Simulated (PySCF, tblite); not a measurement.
# B26N26H18: electronic excitations, NMR shifts

Wanted: electronic excitations, NMR shifts for B26N26H18.

Computed with tblite 0.8.0 and PySCF 2.14.0 and routines of our own; the level stands in each step. Atoms count from 0.

## Step 1: The starting structure

70 atoms, charge 0, multiplicity 1; geometry from: force field, distance geometry or constructed start.

## Step 2: Relaxing the molecule with GFN2-xTB

What the job is given:

```
{"job": {"kind": "relax", "xc": "GFN2-xTB", "basis": "xTB"}, "charge": 0, "multiplicity": 1}
B      3.397600     0.526700     2.952000
N      2.919800     1.757300     2.353400
B      3.294700     0.954100    -1.368200
N      2.665100     2.116300    -1.968700
B      2.841400     1.876200     0.922700
N      1.900700     2.795300     0.323400
B      2.142300     2.626000     3.204600
N      0.977000     3.225600     2.616100
B      1.782300     2.871600    -1.115300
N      0.540800     3.316100    -1.706700
B      0.829600     3.259200     1.171500
N     -0.482700     3.314900     0.580300
B     -0.191700     3.349100     3.467200
N     -1.455700     3.012500     2.866200
B     -0.627000     3.296900    -0.860400
N     -1.842500     2.796400    -1.447700
B     -1.588100     2.948100     1.428800
N     -2.603500     2.108500     0.833600
B     -1.962100     2.714400    -2.892400
N     -2.856800     1.755600    -3.485500
B     -2.695500     2.000300    -0.604900
N     -3.267500     0.816800    -1.199900
B     -3.176100     1.100200     1.688800
N     -3.380700    -0.206900     1.087400
B     -3.300500     0.675200    -2.639700
N     -3.335300    -0.641100    -3.231500
B     -3.366300    -0.346800    -0.352800
N     -3.005100    -1.610500    -0.944200
B     -3.126400    -1.343900     1.934500
N     -2.405200    -2.441600     1.346500
B     -2.931200    -1.739700    -2.387400
N     -2.080700    -2.734700    -2.979500
B     -2.302400    -2.544500    -0.099700
N     -1.186400    -3.242800    -0.687400
B     -1.456700    -3.123000     2.187500
N     -0.187800    -3.457900     1.594500
B     -1.051100    -3.291000    -2.136200
N      0.252700    -3.457600    -2.728000
B     -0.040600    -3.470300     0.156400
N      1.247200    -3.238100    -0.435600
B      0.973500    -3.336900     2.448800
N      2.148100    -2.741600     1.855400
B      1.392800    -3.185100    -1.881400
N      2.472300    -2.442500    -2.472900
B      2.251900    -2.641000     0.413200
N      3.066000    -1.609500    -0.186000
B      2.925400    -1.866300     2.698700
N      3.392400    -0.637600     2.108300
B      3.133600    -1.478600    -1.623300
N      3.441800    -0.201900    -2.214800
B      3.413800    -0.502300     0.668200
N      3.336600     0.816600     0.071400
H      3.755000     0.482000     4.065100
H      2.841500     2.381500    -2.953500
H      2.443700     2.831400     4.320800
H      0.495200     3.641300    -2.695600
H     -0.096900     3.698400     4.571700
H     -2.277600     2.826800     3.474500
H     -1.330000     3.422500    -3.573000
H     -3.174500     1.840500    -4.477200
H     -3.475900     1.315700     2.795100
H     -3.615000    -0.787900    -4.223800
H     -3.489400    -1.376000     3.048700
H     -2.196000    -3.035700    -3.966500
H     -1.701500    -3.388900     3.304200
H      0.362400    -3.762100    -3.712000
H      0.969000    -3.697100     3.555300
H      2.761100    -2.592600    -3.453100
H      3.158000    -2.148300     3.805700
H      3.751700    -0.123800    -3.198800
```

The run is started by

```sh
$ OMP_NUM_THREADS=8 python large_run.py task.json out
```

The driver reads the jobs from task.json and runs them one after another.

Log:

```text
step      E/eV     max force
  0   -3249.08776    1.544
  1   -3249.74619    1.294
  2   -3250.31506    0.907
  3   -3250.51655    0.596
  4   -3250.65332    0.457
  5   -3250.72941    0.352
  6   -3250.78675    0.258
  7   -3250.80898    0.258
  8   -3250.82208    0.248
  9   -3250.83484    0.221
 10   -3250.85080    0.195
 11   -3250.86895    0.169
 12   -3250.88726    0.188
 13   -3250.90388    0.189
 14   -3250.91837    0.166
 15   -3250.92951    0.142
 16   -3250.93714    0.150
 17   -3250.94300    0.146
 18   -3250.94860    0.134
 19   -3250.95382    0.113
 20   -3250.95765    0.091
 21   -3250.96018    0.071
 22   -3250.96221    0.061
 23   -3250.96412    0.068
 24   -3250.96580    0.066
 25   -3250.96709    0.060
 26   -3250.96824    0.058
 27   -3250.96959    0.053
 28   -3250.97109    0.068
 29   -3250.97234    0.067
 30   -3250.97324    0.051
 31   -3250.97412    0.055
 32   -3250.97532    0.058
 33   -3250.97681    0.058
 34   -3250.97814    0.057
 35   -3250.97908    0.051
 36   -3250.97985    0.046
 37   -3250.98074    0.044
 38   -3250.98173    0.047
 39   -3250.98263    0.040
 40   -3250.98336    0.045
 41   -3250.98401    0.040
 42   -3250.98471    0.040
 43   -3250.98539    0.039
 44   -3250.98596    0.035
 45   -3250.98641    0.031
 46   -3250.98684    0.031
 47   -3250.98732    0.033
 48   -3250.98780    0.029
 49   -3250.98820    0.026
 50   -3250.98851    0.025
 51   -3250.98877    0.027
 52   -3250.98906    0.024
 53   -3250.98939    0.029
 54   -3250.98973    0.027
 55   -3250.99005    0.026
 56   -3250.99037    0.025
 57   -3250.99072    0.030
 58   -3250.99110    0.029
 59   -3250.99148    0.030
 60   -3250.99186    0.028
 61   -3250.99226    0.031
 62   -3250.99272    0.031
 63   -3250.99321    0.030
 64   -3250.99368    0.028
 65   -3250.99410    0.026
 66   -3250.99448    0.028
 67   -3250.99483    0.028
 68   -3250.99514    0.024
 69   -3250.99542    0.023
 70   -3250.99568    0.020
```

Relaxation path:

| step | energy from step 0 (eV) | largest force (eV/Å) |
| --- | --- | --- |
| 0 | 0.0000 | 1.5438 |
| 1 | -0.6584 | 1.2943 |
| 2 | -1.2273 | 0.9072 |
| 3 | -1.4288 | 0.5964 |
| 4 | -1.5656 | 0.4569 |
| 5 | -1.6417 | 0.3511 |
| 6 | -1.6990 | 0.2580 |
| 7 | -1.7212 | 0.2582 |
| 8 | -1.7343 | 0.2480 |
| 13 | -1.8161 | 0.1890 |
| 18 | -1.8608 | 0.1339 |
| 23 | -1.8764 | 0.0675 |
| 29 | -1.8846 | 0.0671 |
| 34 | -1.8904 | 0.0571 |
| 39 | -1.8949 | 0.0401 |
| 44 | -1.8982 | 0.0351 |
| 50 | -1.9008 | 0.0256 |
| 55 | -1.9023 | 0.0263 |
| 60 | -1.9041 | 0.0274 |
| 66 | -1.9067 | 0.0281 |
| 67 | -1.9071 | 0.0282 |
| 68 | -1.9074 | 0.0241 |
| 69 | -1.9077 | 0.0230 |
| 70 | -1.9079 | 0.0199 |

Close pairs (by a distance rule), those that changed most:

| bond | before (Å) | after (Å) | change (Å) |
| --- | --- | --- | --- |
| N19–H59 | 1.045 | 1.009 | -0.036 |
| N9–H55 | 1.042 | 1.008 | -0.034 |
| N25–H61 | 1.041 | 1.009 | -0.032 |
| N13–H57 | 1.039 | 1.007 | -0.032 |
| N31–H63 | 1.038 | 1.009 | -0.029 |
| B12–N13 | 1.440 | 1.412 | -0.028 |
| N37–H65 | 1.036 | 1.009 | -0.027 |
| N3–H53 | 1.035 | 1.009 | -0.026 |

The end geometry stands in the next job.

## Step 3: Electronic excitations: TDA PBE0/6-31G*

What the job is given:

```
{"job": {"kind": "uv", "basis": "6-31G*", "grid": 1, "kgrid": 0, "vcut": 1.5, "nstates": 6, "ntriplets": 2, "tda": true, "delta": [], "pop": true, "xc": "PBE0"}, "charge": 0, "multiplicity": 1}
B      3.420184     0.485773     2.918442
N      2.896459     1.690055     2.348627
B      3.267334     0.896264    -1.361425
N      2.706062     2.089589    -1.916931
B      2.770360     1.782059     0.913398
N      1.884230     2.736572     0.317020
B      2.098882     2.558495     3.171257
N      0.946183     3.171955     2.591524
B      1.753717     2.799037    -1.112379
N      0.559044     3.355346    -1.667611
B      0.794181     3.151083     1.156063
N     -0.496603     3.303341     0.550045
B     -0.217234     3.454958     3.392419
N     -1.483788     3.322139     2.783360
B     -0.633025     3.279540    -0.878705
N     -1.899514     2.895138    -1.460030
B     -1.613562     2.986465     1.398976
N     -2.644007     2.142684     0.833817
B     -2.222041     2.920877    -2.853914
N     -2.989329     1.866160    -3.401623
B     -2.640429     1.992619    -0.602318
N     -3.214357     0.822330    -1.197137
B     -3.207765     1.099846     1.642706
N     -3.345132    -0.206041     1.071560
B     -3.233187     0.683189    -2.623045
N     -3.287305    -0.624792    -3.192335
B     -3.241981    -0.343843    -0.359879
N     -2.938903    -1.610086    -0.957312
B     -3.109834    -1.360406     1.894672
N     -2.369731    -2.447631     1.328519
B     -2.830378    -1.720593    -2.385783
N     -2.058081    -2.790874    -2.936843
B     -2.207001    -2.506882    -0.105399
N     -1.149873    -3.274930    -0.693039
B     -1.432692    -3.159121     2.156285
N     -0.160024    -3.492037     1.592061
B     -0.996333    -3.306584    -2.121295
N      0.293041    -3.598601    -2.668899
B     -0.003923    -3.444504     0.157731
N      1.293544    -3.305858    -0.433227
B      1.012652    -3.389193     2.418990
N      2.181272    -2.794344     1.847416
B      1.422401    -3.233661    -1.862434
N      2.556265    -2.558807    -2.417074
B      2.254900    -2.652999     0.412435
N      3.112157    -1.671057    -0.182613
B      2.988397    -1.930646     2.667728
N      3.425073    -0.693765     2.096060
B      3.146951    -1.527680    -1.611840
N      3.527431    -0.263638    -2.166468
B      3.375521    -0.537640     0.661795
N      3.336143     0.765960     0.068052
H      3.702887     0.428606     4.053190
H      2.640872     2.170639    -2.920538
H      2.310369     2.650860     4.319751
H      0.453403     3.386079    -2.669949
H     -0.125976     3.707480     4.532586
H     -2.308860     3.310840     3.361396
H     -1.830344     3.782465    -3.552064
H     -3.180961     1.856426    -4.391859
H     -3.433933     1.265205     2.781326
H     -3.272789    -0.719324    -4.196949
H     -3.398204    -1.354089     3.029904
H     -1.970627    -2.853967    -3.940305
H     -1.652655    -3.339377     3.292193
H      0.397039    -3.610562    -3.672498
H      0.964329    -3.648979     3.559534
H      2.629588    -2.486009    -3.421001
H      3.159855    -2.166464     3.801391
H      3.534260    -0.161430    -3.170602
```

Level: TDA PBE0/6-31G*, vertical, gas phase, core orbitals frozen in the response, virtual orbitals cut by energy.

Log:

```text
start: PBE on a coarse grid of 61305 points
cycle   1  E = -2080.0861446783  dE =  1.005e+01  |g| = 1.866e+00  |ddm| = 9.944e+00
cycle   2  E = -2078.7321769375  dE =  1.354e+00  |g| = 3.050e+00  |ddm| = 4.541e+00
cycle   3  E = -2080.8576078692  dE = -2.125e+00  |g| = 2.891e-01  |ddm| = 3.053e+00
cycle   4  E = -2080.8777094091  dE = -2.010e-02  |g| = 1.358e-01  |ddm| = 4.491e-01
cycle   5  E = -2080.8819782906  dE = -4.269e-03  |g| = 4.311e-02  |ddm| = 1.527e-01
cycle   6  E = -2080.8824159845  dE = -4.377e-04  |g| = 1.390e-02  |ddm| = 5.385e-02
cycle   7  E = -2080.8824563229  dE = -4.034e-05  |g| = 3.251e-03  |ddm| = 1.317e-02
final grid: 271680 points
cycle   8  E = -2080.7008414937  dE = -3.385e-02  |g| = 4.848e-02  |ddm| = 8.177e-01
cycle   9  E = -2080.7012526345  dE = -4.111e-04  |g| = 3.262e-02  |ddm| = 9.181e-02
cycle  10  E = -2080.7014946969  dE = -2.421e-04  |g| = 1.123e-02  |ddm| = 3.854e-02
cycle  11  E = -2080.7015222432  dE = -2.755e-05  |g| = 2.714e-03  |ddm| = 1.059e-02
cycle  12  E = -2080.7015238837  dE = -1.641e-06  |g| = 1.138e-03  |ddm| = 3.898e-03
cycle  13  E = -2080.7015252998  dE = -1.416e-06  |g| = 2.685e-04  |ddm| = 1.160e-03
cycle  14  E = -2080.7015261643  dE = -8.645e-07  |g| = 7.622e-05  |ddm| = 2.912e-04
converged SCF energy = -2080.7015261643

Static polarisability (au): isotropic 386.727, principal 351.382 376.007 432.793

Singlet excitations
state   eV       nm        f      main configurations
  1   5.8109    213.4   0.03338   H->L+1 0.61, H->L 0.17
  2   5.8526    211.8   0.00719   H->L 0.70, H->L+1 0.15
  3   5.8851    210.7   0.00013   H-1->L 0.79
  4   5.9670    207.8   0.02693   H-1->L+1 0.50, H->L+3 0.09
  5   6.0222    205.9   0.00943   H->L+3 0.55, H-1->L+1 0.16
  6   6.0778    204.0   0.02001   H->L+2 0.52

Triplet excitations (Tamm-Dancoff, eV): 5.5180 5.5689
```

Wall time 2.5 min (8 threads of Arm Neoverse N1, shared host); peak memory 5.1 GiB.

Frontier orbitals and where they lie:

| orbital | eV | atoms |
| --- | --- | --- |
| HOMO−4 | -7.22 | N1 11 %, N47 10 %, N7 9 % |
| HOMO−3 | -7.10 | N25 14 %, N33 8 %, N31 6 % |
| HOMO−2 | -7.07 | N37 10 %, N31 9 %, N5 8 % |
| HOMO−1 | -6.74 | N43 17 %, N37 13 %, N49 13 % |
| HOMO | -6.68 | N9 15 %, N3 13 %, N15 8 % |
| LUMO | -0.06 | B34 10 %, B40 10 %, B38 7 % |
| LUMO+1 | 0.03 | B18 12 %, B22 10 %, B12 9 % |
| LUMO+2 | 0.24 | B28 18 %, B18 13 %, B26 13 % |
| LUMO+3 | 0.25 | B22 26 %, B28 17 %, B16 9 % |

With each of the 6 states as a Gaussian band of 0.4 eV half-width at 1/e, the curve within the window shown has maxima at 209 nm (ε 3,700) L/(mol cm). Beyond the last state computed it falls off for lack of states. The curve at chosen wavelengths:

| nm | ε (L/mol/cm) |
| --- | --- |
| 194 | 1249 |
| 196 | 1674 |
| 197 | 1901 |
| 199 | 2362 |
| 201 | 2802 |
| 203 | 3181 |
| 204 | 3337 |
| 206 | 3564 |
| 208 | 3667 |
| 209 | 3670 |
| 211 | 3582 |
| 213 | 3385 |
| 215 | 3101 |
| 216 | 2935 |
| 218 | 2575 |
| 220 | 2199 |
| 222 | 1830 |
| 223 | 1654 |
| 225 | 1328 |
| 227 | 1042 |
| 228 | 916 |
| 230 | 696 |
| 232 | 519 |
| 234 | 380 |
| 235 | 322 |
| 237 | 230 |

Further results of this job:

| property | computed |
| --- | --- |
| dipole moment (D) | 10.36 |
| polarisability (Å³) | 57.31 |
| HOMO–LUMO gap (eV) | 6.61 |
| −ε(HOMO) (eV) | 6.68 |

[end of part 1 of 2]
